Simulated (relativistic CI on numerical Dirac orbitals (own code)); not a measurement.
# Fl²⁺: one ion under different settings

How much do the settings matter for Fl²⁺? One ion, several inputs.

Method: Dirac-Coulomb-Breit CI, KLI orbitals optimised for each configuration, model QED (radiative potential, 1s self-energy scaled to tabulated hydrogen-like ionisation energies), numerical settings as typed. Code: relativistic CI on numerical Dirac orbitals (own code) version 3.

## Step 1: The atom as given

```
ion            : Fl²⁺ (Fl III)
nuclear charge : 114
electrons      : 112
isotope        : A = 290
```

## Step 2: Usual settings

Settings, as recorded:

```ini
atom Fl  Z=114  charge=2  electrons=112
nucleus A=290  rms_radius_fm=6.1036
hamiltonian dirac-coulomb  breit=on  qed=on  c_scale=1
orbitals kli  potential=per-configuration
slater_scale 1
correlation none
mixing on
grid step=0.0125 r_max=107.9
scf mixing=0.4 start=green max_iterations=150 tolerance=2e-08 node_fill=0.05
configurations
  [Rn] 5f14 6d10 7s2
  [Rn] 5f14 6d10 7s 7p
  [Rn] 5f14 6d10 7p2
end
```

Started as:

```
python run_levels.py task.json out
```

The settings of every run stand in task.json; they run in order.

Main fields of the result record, rounded:

```text
{
  "status": "converged",
  "levels [i, E_cm, J2, conf, term, w_term, w_jj]": [
    [0, 0, 0, "7s2", "1S", 0.9832, 0.9832],
    [1, 62368.368, 0, "7s 7p", "3P*", 1, 1],
    [2, 72429.439, 2, "7s 7p", "3P*", 0.8532, 0.9514],
    [3, 117122.07, 4, "7s 7p", "3P*", 1, 1],
    [4, 134484.7, 2, "7s 7p", "1P*", 0.8532, 0.9514],
    [5, 163935.7, 0, "7p2", "3P", 0.751, 0.9768],
    [6, 203432.52, 2, "7p2", "3P", 1, 1],
    [7, 208331.77, 4, "7p2", "1D", 0.5927, 0.9941],
    [8, 257634.5, 4, "7p2", "3P", 0.5927, 0.9941],
    [9, 270625.88, 0, "7p2", "1S", 0.751, 0.9864]
  ],
  "total_energy [Ha]": -49568.667376,
  "n_levels_all": 10,
  "overlap": 3.26792e-11,
  "scf_iterations": [13, 13, 13],
  "orbital_energies [Ha]": {"1s": -7376.13, "2s": -1511.94, "2p1/2": -1476.68, "2p3/2": -1036.37, "3s": -407.328, "3p1/2": -389.29, "3p3/2": -282.575, "3d3/2": -253.634, "3d5/2": -235.838, "4s": -118.009, "4p1/2": -109.002, "4p3/2": -78.3867, "4d3/2": -64.2745, "4d5/2": -59.4233, "4f5/2": -40.9652, "4f7/2": -39.5312, "5s": -31.5903, "5p1/2": -27.5072, "5p3/2": -18.7085, "5d3/2": -12.7302, "5d5/2": -11.5022, "5f5/2": -4.41863, "5f7/2": -4.15197, "6s": -6.60974, "6p1/2": -5.09973, "6p3/2": -3.18766, "6d3/2": -1.44663, "6d5/2": -1.28666, "7s": -1.2611},
  "configurations [conf, odd, states, E_av_Ha, breit_Ha, qed_Ha]": [
    ["7s2", 0, 1, -49715.07031, 85.68, 60.74],
    ["7s 7p", 1, 12, -49714.60017, 85.67, 60.74],
    ["7p2", 0, 15, -49714.05462, 85.67, 60.74]
  ],
  "scf_steps of the first configuration [iteration, E_Ha, residual, outer_eigenvalue_Ha]": [
    [1, -49644.458, 3.5, -2.354],
    [2, -49706.4739, 1.6, -1.477],
    [3, -49713.85865, 0.577, -1.271],
    [4, -49715.03948, 0.13, -1.295],
    [5, -49715.06305, 0.0293, -1.268],
    [6, -49715.06765, 0.00978, -1.258],
    [7, -49715.07094, 0.00352, -1.262],
    [8, -49715.07045, 0.000934, -1.262],
    [9, -49715.07032, 6.21e-05, -1.261],
    [10, -49715.07031, 5.85e-06, -1.261],
    [11, -49715.07031, 2.7e-07, -1.261],
    [12, -49715.07031, 7.62e-08, -1.261],
    [13, -49715.07031, 2.14e-09, -1.261]
  ]
}
```

Wall time 1.3 s (1 thread, shared host).

## Step 3: Breit term off

Settings: those of step 2 with these lines changed.

```diff
@@ -2,3 +2,3 @@
 nucleus A=290  rms_radius_fm=6.1036
-hamiltonian dirac-coulomb  breit=on  qed=on  c_scale=1
+hamiltonian dirac-coulomb  breit=off  qed=on  c_scale=1
 orbitals kli  potential=per-configuration
```

Result record:

```text
{
  "status": "converged",
  "levels [i, E_cm, J2, conf, term, w_term]": [
    [0, 0, 0, "7s2", "1S", 0.9831],
    [1, 61949.377, 0, "7s 7p", "3P*", 1],
    [2, 72051.17, 2, "7s 7p", "3P*", 0.8512],
    [3, 117519.63, 4, "7s 7p", "3P*", 1],
    [4, 134845.07, 2, "7s 7p", "1P*", 0.8512],
    [5, 163087.21, 0, "7p2", "3P", 0.7497],
    [6, 203397.78, 2, "7p2", "3P", 1],
    [7, 208302.51, 4, "7p2", "1D", 0.5939],
    "... 2 more rows left out ..."
  ],
  "total_energy [Ha]": -49654.342442,
  "n_levels_all": 10,
  "overlap": 3.26792e-11,
  "scf_iterations": [13, 13, 13],
  "orbital_energies [Ha]": {"1s": -7376.13, "2s": -1511.94, "2p1/2": -1476.68, "2p3/2": -1036.37, "3s": -407.328, "3p1/2": -389.29, "3p3/2": -282.575, "3d3/2": -253.634, "3d5/2": -235.838, "4s": -118.009, "4p1/2": -109.002, "4p3/2": -78.3867, "4d3/2": -64.2745, "4d5/2": -59.4233, "4f5/2": -40.9652, "4f7/2": -39.5312, "5s": -31.5903, "5p1/2": -27.5072, "5p3/2": -18.7085, "5d3/2": -12.7302, "5d5/2": -11.5022, "5f5/2": -4.41863, "5f7/2": -4.15197, "6s": -6.60974, "6p1/2": -5.09973, "6p3/2": -3.18766, "6d3/2": -1.44663, "6d5/2": -1.28666, "7s": -1.2611},
  "configurations [conf, odd, states, E_av_Ha, breit_Ha, qed_Ha]": [
    ["7s2", 0, 1, -49715.07031, 0, 60.74],
    ["7s 7p", 1, 12, -49714.60017, 0, 60.74],
    ["7p2", 0, 15, -49714.05462, 0, 60.74]
  ],
  "scf_steps of the first configuration [iteration, E_Ha, residual, outer_eigenvalue_Ha]": [
    [1, -49644.458, 3.5, -2.354],
    [2, -49706.4739, 1.6, -1.477],
    [3, -49713.85865, 0.577, -1.271],
    [4, -49715.03948, 0.13, -1.295],
    [5, -49715.06305, 0.0293, -1.268],
    [6, -49715.06765, 0.00978, -1.258],
    [7, -49715.07094, 0.00352, -1.262],
    [8, -49715.07045, 0.000934, -1.262],
    [9, -49715.07032, 6.21e-05, -1.261],
    [10, -49715.07031, 5.85e-06, -1.261],
    [11, -49715.07031, 2.7e-07, -1.261],
    [12, -49715.07031, 7.62e-08, -1.261],
    [13, -49715.07031, 2.14e-09, -1.261]
  ]
}
```

Wall time 1.1 s (1 thread, shared host).

## Step 4: Node fill 0.01, end of the grid 53.95, tolerance 1e-05

Settings, as recorded:

```ini
atom Fl  Z=114  charge=2  electrons=112
nucleus A=290  rms_radius_fm=6.1036
hamiltonian dirac-coulomb  breit=on  qed=on  c_scale=1
orbitals kli  potential=per-configuration
slater_scale 1
correlation none
mixing on
grid step=0.0125 r_max=53.95
scf mixing=0.4 start=green max_iterations=150 tolerance=1e-05 node_fill=0.01
configurations
  [Rn] 5f14 6d10 7s2
  [Rn] 5f14 6d10 7s 7p
  [Rn] 5f14 6d10 7p2
end
```

Result record:

```text
{
  "status": "converged",
  "levels [i, E_cm, J2, conf, term, w_term]": [
    [0, 0, 0, "7s2", "1S", 0.9832],
    [1, 62632.771, 0, "7s 7p", "3P*", 1],
    [2, 72691.25, 2, "7s 7p", "3P*", 0.8544],
    [3, 117028.53, 4, "7s 7p", "3P*", 1],
    [4, 134447.66, 2, "7s 7p", "1P*", 0.8544],
    [5, 164551.88, 0, "7p2", "3P", 0.7518],
    [6, 203646.44, 2, "7p2", "3P", 1],
    [7, 208549.97, 4, "7p2", "1D", 0.592],
    "... 2 more rows left out ..."
  ],
  "total_energy [Ha]": -49568.642,
  "n_levels_all": 10,
  "overlap": 3.32517e-11,
  "scf_iterations": [10, 10, 10],
  "orbital_energies [Ha]": {"1s": -7376.86, "2s": -1512.39, "2p1/2": -1477.17, "2p3/2": -1036.78, "3s": -407.553, "3p1/2": -389.532, "3p3/2": -282.78, "3d3/2": -253.858, "3d5/2": -236.05, "4s": -118.116, "4p1/2": -109.116, "4p3/2": -78.4824, "4d3/2": -64.3742, "4d5/2": -59.5177, "4f5/2": -41.0607, "4f7/2": -39.6241, "5s": -31.6295, "5p1/2": -27.5478, "5p3/2": -18.7346, "5d3/2": -12.756, "5d5/2": -11.5258, "5f5/2": -4.43844, "5f7/2": -4.17094, "6s": -6.62456, "6p1/2": -5.11365, "6p3/2": -3.19582, "6d3/2": -1.45225, "6d5/2": -1.2915, "7s": -1.26425},
  "configurations [conf, odd, states, E_av_Ha, breit_Ha, qed_Ha]": [
    ["7s2", 0, 1, -49715.07426, 85.7, 60.75],
    ["7s 7p", 1, 12, -49714.60396, 85.7, 60.74],
    ["7p2", 0, 15, -49714.05818, 85.7, 60.74]
  ],
  "scf_steps of the first configuration [iteration, E_Ha, residual, outer_eigenvalue_Ha]": [
    [1, -49644.458, 3.48, -2.354],
    [2, -49706.30713, 1.6, -1.481],
    [3, -49713.8469, 0.574, -1.274],
    [4, -49715.02808, 0.128, -1.298],
    [5, -49715.06698, 0.0288, -1.271],
    [6, -49715.07267, 0.0096, -1.261],
    [7, -49715.07446, 0.00345, -1.266],
    [8, -49715.07431, 0.000901, -1.265],
    [9, -49715.07426, 5.28e-05, -1.264],
    [10, -49715.07426, 4.94e-06, -1.264]
  ]
}
```

It took 1.1 s on 1 thread, shared host.

## Step 5: Potential mixing 0.2, grid step 0.04, Breit term off

Settings, as recorded:

```ini
atom Fl  Z=114  charge=2  electrons=112
nucleus A=290  rms_radius_fm=6.1036
hamiltonian dirac-coulomb  breit=off  qed=on  c_scale=1
orbitals kli  potential=per-configuration
slater_scale 1
correlation none
mixing on
grid step=0.04 r_max=107.9
scf mixing=0.2 start=green max_iterations=150 tolerance=2e-08 node_fill=0.05
configurations
  [Rn] 5f14 6d10 7s2
  [Rn] 5f14 6d10 7s 7p
  [Rn] 5f14 6d10 7p2
end
```

Result record:

```text
{
  "status": "converged",
  "levels [i, E_cm, J2, conf, term, w_term]": [
    [0, 0, 0, "7s2", "1S", 0.9831],
    [1, 61949.499, 0, "7s 7p", "3P*", 1],
    [2, 72051.273, 2, "7s 7p", "3P*", 0.8512],
    [3, 117519.58, 4, "7s 7p", "3P*", 1],
    [4, 134845.03, 2, "7s 7p", "1P*", 0.8512],
    [5, 163087.41, 0, "7p2", "3P", 0.7497],
    [6, 203397.84, 2, "7p2", "3P", 1],
    [7, 208302.57, 4, "7p2", "1D", 0.5939],
    "... 2 more rows left out ..."
  ],
  "total_energy [Ha]": -49654.341018,
  "n_levels_all": 10,
  "overlap": 9.82548e-08,
  "scf_iterations": [18, 14, 14],
  "orbital_energies [Ha]": {"1s": -7376.13, "2s": -1511.94, "2p1/2": -1476.68, "2p3/2": -1036.37, "3s": -407.328, "3p1/2": -389.29, "3p3/2": -282.575, "3d3/2": -253.634, "3d5/2": -235.838, "4s": -118.009, "4p1/2": -109.002, "4p3/2": -78.3867, "4d3/2": -64.2745, "4d5/2": -59.4233, "4f5/2": -40.9652, "4f7/2": -39.5312, "5s": -31.5903, "5p1/2": -27.5072, "5p3/2": -18.7085, "5d3/2": -12.7302, "5d5/2": -11.5022, "5f5/2": -4.41863, "5f7/2": -4.15197, "6s": -6.60974, "6p1/2": -5.09972, "6p3/2": -3.18766, "6d3/2": -1.44663, "6d5/2": -1.28666, "7s": -1.2611},
  "configurations [conf, odd, states, E_av_Ha, breit_Ha, qed_Ha]": [
    ["7s2", 0, 1, -49715.06799, 0, 60.74],
    ["7s 7p", 1, 12, -49714.59786, 0, 60.74],
    ["7p2", 0, 15, -49714.05231, 0, 60.74]
  ],
  "scf_steps of the first configuration [iteration, E_Ha, residual, outer_eigenvalue_Ha]": [
    [1, -49644.45578, 3.5, -2.354],
    [2, -49683.44526, 2.56, -1.872],
    [3, -49712.49376, 0.729, -1.236],
    [4, -49713.20661, 0.71, -1.284],
    [5, -49714.47973, 0.314, -1.272],
    [6, -49715.05697, 0.0692, -1.349],
    [7, -49715.05813, 0.0867, -1.345],
    [8, -49715.07099, 0.0679, -1.105],
    [9, -49715.06987, 0.0376, -1.179],
    [10, -49715.07077, 0.0463, -1.159],
    [11, -49715.06824, 0.00287, -1.254],
    [12, -49715.06798, 0.0013, -1.264],
    [13, -49715.068, 1.11e-05, -1.261],
    [14, -49715.068, 6.75e-06, -1.261],
    [15, -49715.06799, 1.41e-06, -1.261],
    [16, -49715.06799, 1.06e-06, -1.261],
    [17, -49715.06799, 3.4e-08, -1.261],
    [18, -49715.06799, 1.93e-08, -1.261]
  ]
}
```

Wall time 0.45 s (1 thread, shared host).

[end of part 1 of 2]
